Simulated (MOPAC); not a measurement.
# Re2O7 (rhenium heptoxide) at PM6-D3H4

Wanted: a structure relaxation of Re2O7 (rhenium heptoxide). 

The results are computed with MOPAC 23.2.5.

5 further runs of the same task are left out: 5 set aside as unsound or not needed.

## 1. The system as given

Re2O7: 9 atoms, total charge 0, spin state singlet. As SMILES, `[O]=[Re](=[O])(=[O])[O][Re](=[O])(=[O])=[O]`. All atoms were displaced at random from a relaxed shape. The run starts from this shape.

Bond lengths: O1–Re2 1.681 Å, Re2–O3 1.696 Å, Re2–O4 1.707 Å, Re2–O5 1.848 Å, O5–Re6 1.879 Å, Re6–O7 1.682 Å, Re6–O8 1.695 Å, Re6–O9 1.684 Å. Some angles: O1–Re2–O3 109.3°, O1–Re2–O4 109.6°, O1–Re2–O5 110.4°, O3–Re2–O4 107.1°, O3–Re2–O5 110.2°, O4–Re2–O5 110.2°, Re2–O5–Re6 179.0°, O5–Re6–O7 110.4°, O5–Re6–O8 109.4°, O5–Re6–O9 109.8°.

## 2. A geometry optimisation at PM6-D3H4

Contents of o7re2.mop:

```
PM6-D3H4 MULLIK GRADIENTS DISP CYCLES=300 GNORM=0.02 AUX(PRECISION=6) T=10M THREADS=1
O7Re2 optimise

O     -2.262073 +1    -1.841294 +1    -0.225155 +1
Re    -0.851845 +1    -1.331705 +1    -0.984549 +1
O      0.188689 +1    -2.655857 +1    -1.183643 +1
O     -1.221149 +1    -0.745768 +1    -2.544285 +1
O     -0.022703 +1    -0.014713 +1     0.011567 +1
Re     0.847383 +1     1.322843 +1     1.004006 +1
O      2.424805 +1     1.525203 +1     0.456365 +1
O      0.009665 +1     2.786424 +1     0.829596 +1
O      0.877073 +1     0.896607 +1     2.632630 +1
```

Launch:

```bash
$ mopac o7re2.mop
```

o7re2.out:

```text
MOPAC v23.2.5
PM6-D3H4 CALCULATION RESULTS
[...]
 *  GNORM      - EXIT WHEN GRADIENT NORM DROPS BELOW 0.020
[...]
           Empirical Formula: O7 Re2  =     9 atoms
      MOLECULAR POINT GROUP   :   D3
[...]
 CYCLE:     1 TIME:   0.016 TIME LEFT: 10.00M  GRAD.:    85.000 HEAT: -122.2678
[...]
 CYCLE:   112 TIME:   0.008 TIME LEFT:  9.99M  GRAD.:     2.882 HEAT: -126.5146
[...]
     SCF FIELD WAS ACHIEVED
[...]
                              SUM =       -126.51463 KCAL/MOL = FINAL HEAT OF FORMATION
          TOTAL ENERGY            =      -2415.26649 EV
          ELECTRONIC ENERGY       =      -8197.90655 EV
          CORE-CORE REPULSION     =       5782.64006 EV
          COSMO AREA              =        169.68 SQUARE ANGSTROMS
          COSMO VOLUME            =        167.71 CUBIC ANGSTROMS
          GRADIENT NORM           =          2.88168          =       0.96056 PER ATOM
          IONIZATION POTENTIAL    =         11.709244 EV
          HOMO LUMO ENERGIES (EV) =        -11.709 -1.066
          NO. OF FILLED LEVELS    =         28
          MOLECULAR WEIGHT        =        484.4098         POINT GROUP:  D3
[...]
                             CARTESIAN COORDINATES
   1    O       -2.386380492    -1.613327345    -0.317305653
   2   Re       -0.861824429    -1.357435517    -1.013239024
   3    O        0.125446187    -2.733455220    -0.908433955
   4    O       -0.973451302    -0.773811843    -2.600306751
   5    O       -0.011914094    -0.002726945     0.007823470
   6   Re        0.857146071     1.347172512     1.019624927
   7    O        2.330368815     1.663516763     0.243222770
   8    O       -0.169771760     2.696127037     1.017232401
   9    O        1.080747756     0.719059090     2.579434847
           Empirical Formula: O7 Re2  =     9 atoms
      MOLECULAR POINT GROUP   :   D3
[...]
              NET ATOMIC CHARGES AND DIPOLE CONTRIBUTIONS
  ATOM NO.   TYPE          CHARGE      No. of ELECS.   s-Pop       p-Pop       d-Pop
    1          O          -0.703290        6.7033     1.72638     4.97691
    2         Re           2.477932        4.5221     0.52463     1.19037     2.80707
    3          O          -0.703014        6.7030     1.72734     4.97568
    4          O          -0.703073        6.7031     1.72603     4.97704
    5          O          -0.737300        6.7373     1.62569     5.11161
    6         Re           2.478112        4.5219     0.52460     1.19034     2.80695
    7          O          -0.702994        6.7030     1.72629     4.97671
    8          O          -0.703295        6.7033     1.72643     4.97687
    9          O          -0.703078        6.7031     1.72704     4.97604
 DIPOLE           X         Y         Z       TOTAL
 POINT-CHG.    -0.033     0.029     0.001     0.044
 HYBRID        -0.008     0.004     0.002     0.009
 SUM           -0.041     0.033     0.003     0.052
[...]
 * JOB ENDED NORMALLY *
[...]
```

Wall time 0.76 s (1 thread of Arm Neoverse V1, shared host).

Steps, from the record of the run:

```csv
step,energy from the first frame kept (eV),largest force (eV/Å)
0,0.0000,2.8356
5,-0.1498,0.8878
10,-0.1806,0.2183
15,-0.1828,0.0222
20,-0.1829,0.0358
25,-0.1827,0.0442
30,-0.1831,0.0193
35,-0.1831,0.0290
40,-0.1832,0.0255
45,-0.1836,0.0558
50,-0.1839,0.0086
55,-0.1841,0.0197
60,-0.1843,0.0157
65,-0.1844,0.0073
70,-0.1844,0.0041
75,-0.1840,0.1070
80,-0.1844,0.0038
85,-0.1842,0.0836
90,-0.1844,0.0061
95,-0.1843,0.0766
100,-0.1844,0.0272
105,-0.1842,0.0883
110,-0.1844,0.0224
111,-0.1842,0.0859
```

After the run. Bond lengths: O1–Re2 1.695 Å, Re2–O3 1.697 Å, Re2–O4 1.695 Å, Re2–O5 1.897 Å, O5–Re6 1.898 Å, Re6–O7 1.695 Å, Re6–O8 1.695 Å, Re6–O9 1.696 Å. Some angles: O1–Re2–O3 112.1°, O1–Re2–O4 112.2°, O1–Re2–O5 106.8°, O3–Re2–O4 112.1°, O3–Re2–O5 106.6°, O4–Re2–O5 106.7°, Re2–O5–Re6 179.3°, O5–Re6–O7 106.7°, O5–Re6–O8 106.7°, O5–Re6–O9 106.7°.

## 3. Summary of results

Level: PM6-D3H4.

```
               quantity            value
total energy at the end     -88.75941 Eh
          dipole moment           0.05 D
            HOMO energy        -11.71 eV
            LUMO energy         -1.07 eV
          HOMO–LUMO gap         10.64 eV
      dispersion energy     -3.77 kJ/mol
      heat of formation  -126.5 kcal/mol
```

At the final geometry: Bond lengths: O1–Re2 1.695 Å, Re2–O3 1.697 Å, Re2–O4 1.695 Å, Re2–O5 1.897 Å, O5–Re6 1.898 Å, Re6–O7 1.695 Å, Re6–O8 1.695 Å, Re6–O9 1.696 Å. Some angles: O1–Re2–O3 112.1°, O1–Re2–O4 112.2°, O1–Re2–O5 106.8°, O3–Re2–O4 112.1°, O3–Re2–O5 106.6°, O4–Re2–O5 106.7°, Re2–O5–Re6 179.3°, O5–Re6–O7 106.7°, O5–Re6–O8 106.7°, O5–Re6–O9 106.7°. The optimisation stopped short of its gradient threshold. The optimisation took 111 steps and changed the energy by -0.184 eV.
